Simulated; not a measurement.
# GeSb2Te4: relaxing cell and atoms

The task, for GeSb2Te4: one run (relaxing cell and atoms).

Program: an electronic-structure code. Level of theory: DFT r2SCAN, scalar-relativistic, plane waves, PAW. These are calculated values, not measurements.

## 1. The starting structure

Symmetry: R-3m, No. 166, trigonal system. Conventional cell: a = 4.240 Å, b = 4.240 Å, c = 39.510 Å, α = 90.00°, β = 90.00°, γ = 120.00°. Te (site symmetry 3m) has 3 Sb at 2.99 Å in its first shell of neighbours. Around Sb (site symmetry 3m) lie 6 Te at 2.99 Å. Te (site symmetry 3m) has 3 Ge at 2.99 Å and 3 Sb at 2.99 Å in its first shell of neighbours. Ge (site symmetry -3m) has 6 Te at 2.99 Å in its first shell of neighbours.

Structure file:

```cif
data_structure
_symmetry_space_group_name_H-M 'R-3m:H'
_symmetry_Int_Tables_number 166
_cell_length_a 4.2400
_cell_length_b 4.2400
_cell_length_c 39.5100
_cell_angle_alpha 90.000
_cell_angle_beta 90.000
_cell_angle_gamma 120.000
_cell_volume 615.13
loop_
_atom_site_label
_atom_site_type_symbol
_atom_site_symmetry_multiplicity
_atom_site_Wyckoff_symbol
_atom_site_fract_x
_atom_site_fract_y
_atom_site_fract_z
_atom_site_occupancy
Te1 Te 6 c 0.00000 0.00000 0.36940 1
Sb1 Sb 6 c 0.00000 0.00000 0.07960 1
Te2 Te 6 c 0.66667 0.33333 0.12313 1
Ge1 Ge 3 b 0.33333 0.66667 0.16667 1
```

## 2. Relaxing cell and atoms: GeSb2Te4, no spin

File input.yaml:

```yaml
crystal:
  lattice:
    - [4.24, 0.0, 0.0]
    - [-2.12, 3.671947712, 0.0]
    - [-2.12, 1.2239825707, 13.17]
  atoms:
    - { symbol: Te, position: [0.0, 0.0, 0.0] }
    - { symbol: Sb, position: [0.7101999494, 0.2898000506, 0.1305998481] }
    - { symbol: Te, position: [0.4203998988, 0.5796001012, 0.2611996963] }
    - { symbol: Ge, position: [0.1305998481, 0.8694001519, 0.3917995444] }
    - { symbol: Te, position: [0.8407997975, 0.1592002025, 0.5223993926] }
    - { symbol: Sb, position: [0.5509997469, 0.4490002531, 0.6529992407] }
    - { symbol: Te, position: [0.2611996963, 0.7388003037, 0.7835990888] }
scf:
  occupations: { method: gaussian, width: 0.02 }
  n_extra_bands: 8
output:
  forces: true
  stress: true
  eigenvalues: true
  write_density: true
  write_potential: true
  elf: true
  volumetric_format: npy
kpoints:
  mp_grid: { grid: [9, 9, 3] }
hamiltonian:
  xc: r2scan
relax:
  f_tol: 0.003
  max_steps: 80
  cell: { stress_tol: 0.03 }
```

On the command line:

```console
$ dft run input.yaml --threads 8 --pin off --max-ram 24576MiB --backend cpu --events-out ev --progress --plain --runs-dir out
```

Output:

```text
Warning: crystal.symmetry: narrowed to the stabiliser of the k-point mesh — unitary ops 12 → 4; excluded 8 operations that carry a point of the 9×9×3 mesh (shift [0, 0, 0]) off the mesh (the run samples exactly the mesh kpoints.mp_grid names, as under crystal.symmetry.detect: false, and its converged state has the mesh's symmetry, not the crystal's; ε∞, the Born charges and the force constants of a linear response (`dielectric:` by the response, `phonons.method: dfpt`) are averaged over those of the crystal's operations that the state keeps within a tolerance, where `mesh_tensors`, `unaveraged_element` or `gamma_mean_max_change_ev_ang2` stands beside them; a row that `dielectric.field_direction` solves alone is averaged likewise, with nothing beside; a Γ-centred mesh of equal divisions is mapped onto itself by every operation and keeps the whole group, as does a half-shifted one under kpoints.further_shifts: images)
Warning: RAYON_NUM_THREADS=8 ignored (pool sized by the plan → 8); use --threads N
scf.n_extra_bands = 8 over 54 filled bands (N_el = 108.0): the run solves 62 bands
Engine: dft, aarch64-unknown-linux-gnu
Pseudopotentials: kind: paw
Pseudopotential: Te, paw, valence charge 16, recommended cutoff 500 eV (meta_gga), Te.paw
Pseudopotential: Sb, paw, valence charge 15, recommended cutoff 500 eV (meta_gga), Sb.paw
Pseudopotential: Ge, paw, valence charge 14, recommended cutoff 500 eV (meta_gga), Ge.paw
Functional definition: r2SCAN
  parameter k0 = 0.174
  parameter k1 = 0.065
  parameter a1 = 4.9479
  exchange = r2scan_x(k0 = k0, k1 = k1, a1 = a1)
  correlation = r2scan_c
Crystal: 7 atoms, lattice volume = 205.044 Å³
Basis set: ecut = 500 eV, 5239 PW (Γ), exchange–correlation on 128×128×400 points (64 copies of the dense FFT grid, shifted against one another)
Bands: 62, of which v1, the nominal top of the filled ones, is band 54 counted from 1 (53 counted from 0)
Symmetry: 4 space group operations
k-points: 70 of 243
Non-local potential: Te, projectors of the file, l = 0: 2, l = 1: 2, l = 2: 2, l = 3: 2
Non-local potential: Sb, projectors of the file, l = 0: 2, l = 1: 2, l = 2: 2, l = 3: 2
Non-local potential: Ge, projectors of the file, l = 0: 2, l = 1: 2, l = 2: 3, l = 3: 1
PAW form: soft (Blöchl's): semilocal exchange-correlation on the pseudo side does not see the compensation charge
PAW frozen core: Te, regenerated for the run's functional (the file was generated under x = pbe(κ = 0.804, μ = 0.2195149727645171), c = pbe(β = 0.06672455060314922))
PAW frozen core: Sb, regenerated for the run's functional (the file was generated under x = pbe(κ = 0.804, μ = 0.2195149727645171), c = pbe(β = 0.06672455060314922))
PAW frozen core: Ge, regenerated for the run's functional (the file was generated under x = pbe(κ = 0.804, μ = 0.2195149727645171), c = pbe(β = 0.06672455060314922))
PAW one-centre angular grid: Te, 590 points (default); XC on 160 Gauss nodes
PAW one-centre angular grid: Sb, 590 points (default); XC on 160 Gauss nodes
PAW one-centre angular grid: Ge, 590 points (default); XC on 160 Gauss nodes
Initial density: superposition of atomic densities (neutral atoms: chi_scale 0, normalization atom), corrected by the library's trained network
Initial wavefunctions: pseudopotential atomic-orbital guess
Functional: x = r2scan, c = r2scan; τ floored in thin density (d = 2e-4 eV/Å³)
SCF iter   1: F=—  HF=-45280.631155 eV  |F-HF|=—  |Δ(HF+E_count)|=         —  Δρ=3.76e-3  dr2=3.54e-2  dr2_τ=4.35e-3  ethr=1.77e-3  ⟨swp⟩=7.3  Hψ=16671  notcnv=0
preconditioner: auto → Resta (q_TF=auto, 2.452 Å⁻¹)  ε∞=4.6  [insulator: Δε(μ)=0.314 eV  Ē_g=8.383 eV  σ=0.020 eV  W_gap=1.00  n_scr=58 (ndim 8)  ℏωp=16.0 eV  f_vac=0.014  D(μ)=0.00/eV (n_scr^D=0)  ε∞_Penn≈4.6]
SCF iter   2: F=—  HF=-45280.681733 eV  |F-HF|=—  |Δ(HF+E_count)|=   5.06e-2  Δρ=1.96e-3  dr2=9.27e-3  dr2_τ=1.21e-4  ethr=3.28e-5  ⟨swp⟩=3.0  Hψ=7475  notcnv=0  defer=180
SCF iter   3: F=—  HF=-45280.683257 eV  |F-HF|=—  |Δ(HF+E_count)|=   1.52e-3  Δρ=1.10e-3  dr2=4.04e-3  dr2_τ=3.96e-5  ethr=8.58e-6  ⟨swp⟩=2.0  Hψ=5112  notcnv=0  defer=180
SCF iter   4: F=—  HF=-45280.684158 eV  |F-HF|=—  |Δ(HF+E_count)|=   9.01e-4  Δρ=4.35e-4  dr2=3.19e-3  dr2_τ=1.10e-5  ethr=3.74e-6  ⟨swp⟩=2.0  Hψ=6169  notcnv=0  defer=180
SCF iter   5: F=—  HF=-45280.683939 eV  |F-HF|=—  |Δ(HF+E_count)|=   2.19e-4  Δρ=1.36e-4  dr2=3.94e-5  dr2_τ=8.22e-7  ethr=2.95e-6  ⟨swp⟩=2.0  Hψ=5662  notcnv=0  defer=180
SCF iter   6: F=—  HF=-45280.683960 eV  |F-HF|=—  |Δ(HF+E_count)|=   2.09e-5  Δρ=4.51e-5  dr2=4.97e-6  dr2_τ=1.12e-7  ethr=3.65e-8  ⟨swp⟩=2.0  Hψ=5840  notcnv=0  defer=180
SCF iter   7: F=—  HF=-45280.683962 eV  |F-HF|=—  |Δ(HF+E_count)|=   1.84e-6  Δρ=1.02e-5  dr2=3.09e-7  dr2_τ=5.01e-9  ethr=4.60e-9  ⟨swp⟩=2.0  Hψ=5840  notcnv=0  defer=180
SCF iter   8: F=-45280.683962 eV  HF=-45280.683962 eV  |F-HF|=4.80e-10  |Δ(HF+E_count)|=   5.18e-8  Δρ=3.05e-6  dr2=1.84e-8  dr2_τ=3.08e-10  ethr=9.26e-11  ⟨swp⟩=14.9  Hψ=32852  notcnv=0
SCF 1 converged in 8 iterations: F = -45280.683962 eV  dr2 = 1.84e-8
relax step   1: F+E_penalty+E_count = -45280.68396181 eV  Δ(F+E_penalty+E_count) = +0.000e0 eV  max|allowed force component| = 1.213e0 eV/Å  Δτ_max = 0.0000 Å  P = +4.254 GPa  Ω = 205.044 Å³  (8 SCF iters, dr2 threshold 1.00e-7 eV, accepted)
[... from here on, the SCF cycles and remarks between the steps are left out ...]
relax step   2: F+E_penalty+E_count = -45280.97499640 eV  Δ(F+E_penalty+E_count) = -2.910e-1 eV  max|allowed force component| = 6.796e-1 eV/Å  Δτ_max = 0.1915 Å  P = -0.883 GPa  Ω = 224.399 Å³  energy of the carried Pulay correction = -2.078e-3 eV  (9 SCF iters, dr2 threshold 7.00e-7 eV, accepted)
relax step   3: F+E_penalty+E_count = -45281.10708878 eV  Δ(F+E_penalty+E_count) = -1.321e-1 eV  max|allowed force component| = 1.139e-1 eV/Å  Δτ_max = 0.0802 Å  P = -0.530 GPa  Ω = 222.892 Å³  energy of the carried Pulay correction = -1.923e-3 eV  (8 SCF iters, dr2 threshold 7.00e-7 eV, accepted)
relax step   4: F+E_penalty+E_count = -45281.11929390 eV  Δ(F+E_penalty+E_count) = -1.221e-2 eV  max|allowed force component| = 9.578e-2 eV/Å  Δτ_max = 0.0524 Å  P = +0.275 GPa  Ω = 220.944 Å³  energy of the carried Pulay correction = -1.721e-3 eV  (7 SCF iters, dr2 threshold 7.00e-7 eV, accepted)
relax step   5: F+E_penalty+E_count = -45281.11422960 eV  Δ(F+E_penalty+E_count) = +5.064e-3 eV  max|allowed force component| = 2.416e-1 eV/Å  Δτ_max = 0.0527 Å  P = -0.458 GPa  Ω = 224.330 Å³  energy of the carried Pulay correction = -2.071e-3 eV  (9 SCF iters, dr2 threshold 6.46e-7 eV, rejected (line search))
relax step   6: F+E_penalty+E_count = -45281.12313291 eV  Δ(F+E_penalty+E_count) = -3.839e-3 eV  max|allowed force component| = 1.166e-2 eV/Å  Δτ_max = 0.0181 Å  P = +0.033 GPa  Ω = 222.366 Å³  energy of the carried Pulay correction = -1.869e-3 eV  (11 SCF iters, accepted)
relax step   7: F+E_penalty+E_count = -45281.12439479 eV  Δ(F+E_penalty+E_count) = -1.262e-3 eV  max|allowed force component| = 8.951e-3 eV/Å  Δτ_max = 0.0240 Å  P = +0.002 GPa  Ω = 223.362 Å³  energy of the carried Pulay correction = -1.972e-3 eV  (8 SCF iters, dr2 threshold 4.31e-8 eV, accepted)
relax step   8: F+E_penalty+E_count = -45281.12455920 eV  Δ(F+E_penalty+E_count) = -1.644e-4 eV  max|allowed force component| = 4.140e-3 eV/Å  Δτ_max = 0.0106 Å  P = +0.011 GPa  Ω = 223.713 Å³  energy of the carried Pulay correction = -2.008e-3 eV  (8 SCF iters, dr2 threshold 5.01e-9 eV, accepted)
relax step   9: F+E_penalty+E_count = -45281.12452238 eV  Δ(F+E_penalty+E_count) = +3.683e-5 eV  max|allowed force component| = 3.988e-3 eV/Å  Δτ_max = 0.0082 Å  P = -0.014 GPa  Ω = 224.139 Å³  energy of the carried Pulay correction = -2.051e-3 eV  (9 SCF iters, dr2 threshold 1.07e-9 eV, accepted)
relax step  10: F+E_penalty+E_count = -45281.12456076 eV  Δ(F+E_penalty+E_count) = -3.839e-5 eV  max|allowed force component| = 3.248e-4 eV/Å  Δτ_max = 0.0017 Å  P = -0.000 GPa  Ω = 224.011 Å³  energy of the carried Pulay correction = -2.038e-3 eV  (7 SCF iters, dr2 threshold 9.94e-10 eV, accepted)
relax step  11: F+E_penalty+E_count = -45281.12752623 eV  Δ(F+E_penalty+E_count) = -2.965e-3 eV  max|allowed force component| = 2.554e-4 eV/Å  Δτ_max = 0.0000 Å  P = +0.010 GPa  Ω = 224.011 Å³  stress off target by 1.85e-2 GPa  SCF on the basis re-selected at this cell (its energy is not comparable with the rows above)  (8 SCF iters)
basis re-selected at this cell: Δ(F+E_penalty+E_count) = -2.965e-3 eV, ΔP = +0.010 GPa vs the last step (what re-selecting the basis moved, of the pressure what is left beyond the Pulay correction that the steps carried, after the strain that the cell walked since its last selection, with what the two solves' SCF thresholds leave and, on support functions, any second-order correction that the steps lacked; it is no measure of the basis error at this ecutwfc). The dense FFT grid was sized anew with the basis: this SCF ran on 32×32×108 points, the steps before it on 32×32×100, so part of this shift can come from that change (see relax.cell in the input reference). This SCF's stress stands 1.85e-2 GPa from its target on what of the cell is left free (relax.cell.stress_tol is 3.00e-2 GPa) and its largest allowed force component is 2.55e-4 eV/Å (relax.f_tol is 3.00e-3 eV/Å): within both
SCF converged after 8 iterations
Free energy (F): -45281.127526 eV
Harris-Foulkes:  -45281.127526 eV  (|F-HF|=2.18e-11)
Internal energy: -45281.127526 eV  (E = F + TS)
E sigma→0 (E₀):  -45281.127526 eV
Fermi energy:    8.840994 eV
--- Per-component energies (eV) ---
  E_band       = -1659.798532
  E_kinetic    = 1238.523780
  E_local      = -11759.047373  (includes V_loc(G=0)·N_el)
  E_nonlocal   = -102.966746
  E_hartree    = 6262.378722
  E_xc         = -782.367984
  E_vxc        = -717.389688  (∫ρ·V_xc dr)
  E_paw        = -29975.089151  (= ΣΔE_a)
  E_vpaw       = -2888.741318  (= ΣTr[D̂ρ^β])
  E_aug_tail   = -0.000134  (compensation charges beyond the density's cutoff)
  E_vtau       = 45.065506  (kinetic-family band-sum trace: ∫τ·v_τ [+ j·A + Jᵃ·Aᵃ] dr)
  E_ewald      = -10163.624372
  E_core_change = 1.065730  (= ΣΔE_core)
  E_smearing   = -0.000000  (= −TS)
  E_closure    = 0.000000  (closes the sum)
  Σ components = -45281.127526   (vs F -45281.127526, Δ=0.00e0)
--- Forces (eV/Å), atoms counted from 1 ---
  atom   1  Te     0.00000668    -0.00000386    -0.00025545
  atom   2  Sb    -0.00000659     0.00000380    -0.00022832
  atom   3  Te     0.00000162    -0.00000094     0.00017875
  atom   4  Ge     0.00000000     0.00000000     0.00000000
  atom   5  Te    -0.00000162     0.00000094    -0.00017875
  atom   6  Sb     0.00000659    -0.00000380     0.00022832
  atom   7  Te    -0.00000668     0.00000386     0.00025545
  max |Σ_I F_I| component: 0.00e0 eV/Å
--- Stress (GPa, compression-positive) ---
        0.005679      -0.000034      -0.000019
       -0.000034       0.005639       0.000011
       -0.000019       0.000011       0.018455
  P = ⅓ Tr σ = 0.0099 GPa (0.099 kbar)
--- Band table (eV; the first three rows and the last of 70) ---
  k-point 0: bands = ["-29.2308", "-29.2308", "-29.2305", "-29.2305", "-29.2150", "-29.2150", "-29.2143", "-29.2142", "-29.2073", "-29.2071", "-29.0408", "-29.0404", "-29.0382", "-29.0381", "-29.0373", "-29.0373", "-29.0190", "-29.0190", "-29.0189", "-29.0189", "-21.8877", "-21.8877", "-21.8877", "-21.8877", "-21.8847", "-21.8847", "-21.8831", "-21.8831", "-21.8830", "-21.8830", "-16.9065", "-16.9065", "-16.9006", "-16.8974", "-16.8974", "-4.9960", "-4.6692", "-4.0158", "-3.0941", "-0.4909", "0.7984", "2.3229", "6.2546", "6.5337", "6.5349", "6.5350", "6.5546", "6.5550", "7.0419", "7.0421", "7.2601", "7.2602", "7.9208", "8.3696", "9.2736", "9.2738", "9.3653", "9.7395", "9.7395", "9.9657", "11.2639", "11.2641"]
[... 3 lines left out ...]
--- Relaxed structure (10 steps of the walk, 9 accepted, 1 SCFs on fresh bases) ---
  F+E_penalty+E_count = -45281.12752623 eV   max|allowed force component| = 2.554e-4 eV/Å   (the final SCF, on the basis selected at the relaxed cell)
  cell:  # Å, volume = 224.0106 Å³
    - [4.281856545698299, -3.853703215771089e-5, -2.224302199789973e-5]
    - [-2.140961646897985, 3.708177275419332, 2.224301730521844e-5]
    - [-2.1410084872961783, 1.236111826495576, 14.108429611083713]
  atoms:
    - { symbol: Te, position: [0.002948529370099163, -0.002948529370099167, 0.008922825628751602] }
    - { symbol: Sb, position: [0.709665211807063, 0.29033478819293734, 0.12906893562199162] }
    - { symbol: Te, position: [0.42401007564375687, 0.5759899243562433, 0.2720601279208133] }
    - { symbol: Ge, position: [0.1305998481428574, 0.8694001518571428, 0.39179954441428566] }
    - { symbol: Te, position: [0.8371896206419576, 0.16281037935804243, 0.5115389609077581] }
    - { symbol: Sb, position: [0.5515344844786517, 0.44846551552134856, 0.6545301532065799] }
    - { symbol: Te, position: [0.2582511669156153, 0.7417488330843851, 0.7746762631998197] }
```

Run time: 3.7 min. Hardware: 8 threads of Arm Neoverse V1, shared host; peak memory 2 GiB.

Step by step:

```
step  energy from step 1 (eV/cell)  largest force component (eV/Å)  pressure (GPa)  volume (Å³)
   1                        0.0000                          1.2127            4.25       205.04
   2                       -0.2910                          0.6796           -0.88       224.40
   3                       -0.4231                          0.1139           -0.53       222.89
   4                       -0.4353                          0.0958            0.28       220.94
   5                       -0.4303                          0.2416           -0.46       224.33
   6                       -0.4392                          0.0117            0.03       222.37
   7                       -0.4404                          0.0090            0.00       223.36
   8                       -0.4406                          0.0041            0.01       223.71
   9                       -0.4406                          0.0040           -0.01       224.14
  10                       -0.4406                          0.0003            0.00       224.01
  11                       -0.4436                          0.0003            0.01       224.01
```

Step 1 is the start. Step 11 repeats the geometry before it on a plane-wave basis chosen anew for that cell, so its energy need not be comparable with the rows above. Step 5 was tried and not accepted.

Lengths and angles in the start's conventional setting:

|  | before | after | change |
| --- | --- | --- | --- |
| a (Å) | 4.240 | 4.282 | +1.0 % |
| b (Å) | 4.240 | 4.282 | +1.0 % |
| c (Å) | 39.510 | 42.325 | +7.1 % |
| volume (Å³/atom) | 29.29 | 32.00 | +9.2 % |
| shortest distance (Å) | 2.992 | 2.994 | +0.1 % |
| space group (0.01 Å) | R-3m | R-3m | same |

The maps below are laid out on this run's own conventional cell (a, b, c = 4.282, 4.282, 42.325 Å).

Density in a lattice plane of the grid's cell (edges 4.28 and 42.33 Å, at 0.000 of the third edge), which holds Te and Sb and Ge.

Values in e/Å³, 12 rows by 6 columns:
```
 0.02  0.05  0.20  0.35  0.20  0.05
15.87  2.08  0.19  0.06  0.20  2.09
 0.07  0.09  0.18  0.28  0.18  0.09
 0.05  0.08  0.18  0.28  0.18  0.08
 0.16  0.15  0.20  0.26  0.20  0.15
 0.03  0.06  0.19  0.33  0.19  0.06
12.11  1.56  0.18  0.06  0.18  1.57
 0.02  0.05  0.18  0.32  0.18  0.05
11.04  1.43  0.20  0.07  0.20  1.43
 0.06  0.09  0.19  0.30  0.19  0.09
 0.03  0.06  0.18  0.30  0.18  0.06
16.52  2.17  0.18  0.05  0.18  2.17
```
Columns run along the first of these edges and rows up along the second, over one cell in 6 and 12 even steps from the bottom left corner. Atoms in the plane (fractional): Te at (1.00, 0.00), Sb at (1.00, 0.71), Te at (1.00, 0.42), Ge at (0.00, 0.13), Te at (0.00, 0.84), Sb at (0.00, 0.55), Te at (0.00, 0.26).

ELF in the same plane.

Ten even steps from '0' (0.00) to '9' (0.68):
```
004840
016861
277177
633533
228982
045354
017971
029992
035153
018981
884448
794349
017971
620202
058185
004640
565756
548984
114641
158085
```
Columns run along the first of these edges and rows up along the second, over one cell in 6 and 20 even steps from the bottom left corner. Atoms in the plane (fractional): Te at (1.00, 0.00), Sb at (1.00, 0.71), Te at (1.00, 0.42), Ge at (0.00, 0.13), Te at (0.00, 0.84), Sb at (0.00, 0.55), Te at (0.00, 0.26).

Both are smooth fields of the valence electrons: close to the nuclei they are not physical.

Outside the cores ELF peaks at 0.78 beside Te, off the lines to its neighbours, 1.3 Å from Te; 0.69 on the Te–Sb line, 1.3 Å from Te; 0.66 on the Te–Ge line, 1.3 Å from Te.

## 3. The runs side by side

| step | volume (Å³/atom) | pressure (GPa) | energy (eV) | gap on the mesh (eV) | time |
| --- | --- | --- | --- | --- | --- |
| 2 | 32.00 | 0.0 | -45281.128 | 0.67 | 3.7 min |

```
                           quantity                                                                        value
relaxed cell, step 2 (conventional)  a = 4.282 Å, b = 4.282 Å, c = 42.325 Å, α = 90.00°, β = 90.00°, γ = 120.00°
```

In words: Spin-orbit coupling is left out, which matters for the bands of Sb, Te. Layers here are held mostly by dispersion, which this level lacks, so their spacing and the stiffness across them are unreliable there.

These are semilocal Kohn-Sham gaps, which aren't the measured quantity. Such gaps usually fall short of the measured ones; spin-orbit coupling, left out here, narrows gaps with Sb, Te, so the two errors partly cancel.
